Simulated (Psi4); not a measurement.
# As2 (SMILES [As]#[As]): M06-2X/def2-SVP (sweep point 5)

What is the vertical ionisation energy of As2 at M06-2X/def2-SVP (sweep point 5)? Input form: a Python script.

The results are computed with Psi4 1.11.

7 further runs of the same task are left out: 4 that didn't finish, 3 set aside as unsound or not needed.

## 1. Starting point

As2 has 2 atoms, charge 0, and is taken as a singlet. SMILES: `[As]#[As]`. The shape comes from GFN2-xTB, which is rough for such elements, and wasn't checked as a minimum.

Bond lengths: As1–As2 2.094 Å.

## 2. A single-point energy at M06-2X/def2-SVP (sweep point 5)

The input, as2.py:

```python
import psi4

psi4.set_memory(1600000000)
psi4.set_num_threads(1)
psi4.core.set_output_file('output.dat', False)

m = psi4.geometry("""
0 1
As     0.000000     0.000000     0.000000
As     0.000000     0.000000     2.093970
symmetry c1
""")

psi4.set_options({
    'basis': 'def2-SVP',
    'reference': 'rks',
    'puream': True,
    'scf_type': 'pk',
    'dft_radial_points': 75,
    'dft_spherical_points': 302,
})

e_tot, wfn = psi4.energy('m06-2x', molecule=m, return_wfn=True)
print(f'total energy {e_tot:.8f} hartree = {e_tot * 27.211386:.5f} eV')
```

Command:

```bash
$ python as2.py
```

output.dat:

```text
[...]
  Running in c1 symmetry.
[...]
  Nuclear repulsion =  275.206417675339196
[...]
  Multiplicity = 1
[...]
  Nalpha       = 33
  Nbeta        = 33
[...]
    Number of basis functions: 64
[...]
   @RKS iter   1: -4469.69040573887014   -5.46641e+00   4.46768e-02 DIIS/ADIIS
[...]
   @RKS iter   6: -4471.23338466688620   -9.25012e-07   9.47867e-07 DIIS
[...]
    Orbital Energies [Eh]
    ---------------------
    Doubly Occupied:
       1A   -428.140435     2A   -428.140380     3A    -54.591852
       4A    -54.591796     5A    -48.899846     6A    -48.899846
       7A    -48.899823     8A    -48.899823     9A    -48.898852
      10A    -48.898711    11A     -7.297192    12A     -7.297031
      13A     -5.348623    14A     -5.348623    15A     -5.348490
      16A     -5.348490    17A     -5.346259    18A     -5.345043
      19A     -1.855929    20A     -1.851544    21A     -1.851531
      22A     -1.851264    23A     -1.851264    24A     -1.850728
      25A     -1.850715    26A     -1.845983    27A     -1.845983
      28A     -1.842188    29A     -0.738316    30A     -0.533005
      31A     -0.327983    32A     -0.311683    33A     -0.311683
[...]
  @RKS Final Energy: -4471.23338466688620
   => Energetics <=
    Nuclear Repulsion Energy =            275.2064176753391962
    One-Electron Energy =               -6778.8349858617075370
    Two-Electron Energy =                2110.7156048567676407
    DFT Exchange-Correlation Energy =     -78.3204213372854952
    Empirical Dispersion Energy =           0.0000000000000000
    VV10 Nonlocal Energy =                  0.0000000000000000
    Total Energy =                      -4471.2333846668861952
[...]
 Multipole Moments:
 ------------------------------------------------------------------------------------
     Multipole            Electronic (a.u.)      Nuclear  (a.u.)        Total (a.u.)
 ------------------------------------------------------------------------------------
 L = 1.  Multiply by 2.5417464519 to convert [e a0] to [Debye]
 Dipole X            :         -0.0000000            0.0000000           -0.0000000
 Dipole Y            :          0.0000000            0.0000000            0.0000000
 Dipole Z            :          0.0000000            0.0000000            0.0000000
 Magnitude           :                                                    0.0000000
[...]
```

Standard output:

```text
total energy -4471.23338467 hartree = -121668.45753 eV
```

It took 4.2 s on 1 thread of Intel Xeon Platinum 8488C (Sapphire Rapids), shared host; peak memory 0.39 GiB.

## 3. The doublet cation

The input, as2.py:

```python
import psi4

psi4.set_memory('1600 MB')
psi4.set_num_threads(1)
psi4.core.set_output_file('psi4.out', False)

m = psi4.geometry("""
1 2
As     0.000000     0.000000     0.000000
As     0.000000     0.000000     2.093970
units angstrom
symmetry c1
""")

options = {'basis': 'def2-SVP', 'reference': 'uks', 'puream': True, 'scf_type': 'pk', 'dft_radial_points': 75, 'dft_spherical_points': 302, 'maxiter': 150}
psi4.set_options(options)

E = psi4.energy("m06-2x")
print(f'm06-2x energy: {E:.10f} Eh')
```

Command:

```bash
$ python as2.py
```

psi4.out:

```text
[...]
  Running in c1 symmetry.
[...]
  Nuclear repulsion =  275.206417675339196
[...]
  Multiplicity = 2
[...]
  Nalpha       = 33
  Nbeta        = 32
[...]
    Number of basis functions: 64
[...]
   @UKS iter   1: -4469.50276022329763   -5.27877e+00   4.39940e-02 ADIIS/DIIS
[...]
   @UKS iter   7: -4470.87970577923988   -4.98831e-08   8.81993e-07 DIIS
[...]
   @S^2 Observed:                7.539728530E-01
[...]
    Orbital Energies [Eh]
    ---------------------
    Alpha Occupied:
       1A   -428.421863     2A   -428.421808     3A    -54.872800
       4A    -54.872743     5A    -49.182740     6A    -49.182717
       7A    -49.179790     8A    -49.179767     9A    -49.178938
      10A    -49.178798    11A     -7.577596    12A     -7.577426
      13A     -5.634471    14A     -5.634343    15A     -5.625258
      16A     -5.625128    17A     -5.623745    18A     -5.622531
      19A     -2.137546    20A     -2.133968    21A     -2.133536
      22A     -2.133162    23A     -2.132324    24A     -2.129585
      25A     -2.128617    26A     -2.126680    27A     -2.121344
      28A     -2.118846    29A     -1.026948    30A     -0.799593
      31A     -0.594674    32A     -0.582437    33A     -0.569369
[...]
  @UKS Final Energy: -4470.87970577923988
   => Energetics <=
    Nuclear Repulsion Energy =            275.2064176753391962
    One-Electron Energy =               -6760.5366324873975827
    Two-Electron Energy =                2092.6385526525659770
    DFT Exchange-Correlation Energy =     -78.1880436197479014
    Empirical Dispersion Energy =           0.0000000000000000
    VV10 Nonlocal Energy =                  0.0000000000000000
    Total Energy =                      -4470.8797057792398846
[...]
 Multipole Moments:
 ------------------------------------------------------------------------------------
     Multipole            Electronic (a.u.)      Nuclear  (a.u.)        Total (a.u.)
 ------------------------------------------------------------------------------------
 L = 1.  Multiply by 2.5417464519 to convert [e a0] to [Debye]
 Dipole X            :         -0.0000000            0.0000000           -0.0000000
 Dipole Y            :          0.0000000            0.0000000            0.0000000
 Dipole Z            :          0.0000000            0.0000000            0.0000000
 Magnitude           :                                                    0.0000000
[...]
```

On the terminal:

```text
m06-2x energy: -4470.8797057792 Eh
```

It took 4.8 s on 1 thread of Intel Xeon Platinum 8488C (Sapphire Rapids), shared host; peak memory 0.39 GiB.

## 4. What came out

Level: M06-2X/def2-SVP (sweep point 5).

| quantity | value |
| --- | --- |
| singlet As2: total energy | -4471.23338 Eh |
| singlet As2: dipole moment | 0.00 D |
| singlet As2: HOMO energy | -8.48 eV |
| singlet As2: LUMO energy | -1.94 eV |
| singlet As2: HOMO–LUMO gap | 6.54 eV |
| doublet cation: total energy | -4470.87971 Eh |
| doublet cation: HOMO energy (highest over α and β) | -15.10 eV |
| doublet cation: LUMO energy (lowest over α and β) | -10.98 eV |
| doublet cation: ⟨S²⟩ | 0.754 |
| vertical ionisation energy (to the doublet cation) | 9.624 eV |

Removing an electron at fixed nuclei costs 9.62 eV (222 kcal/mol). The negative HOMO energy of the first species, 8.48 eV, lies 1.14 eV below that difference.
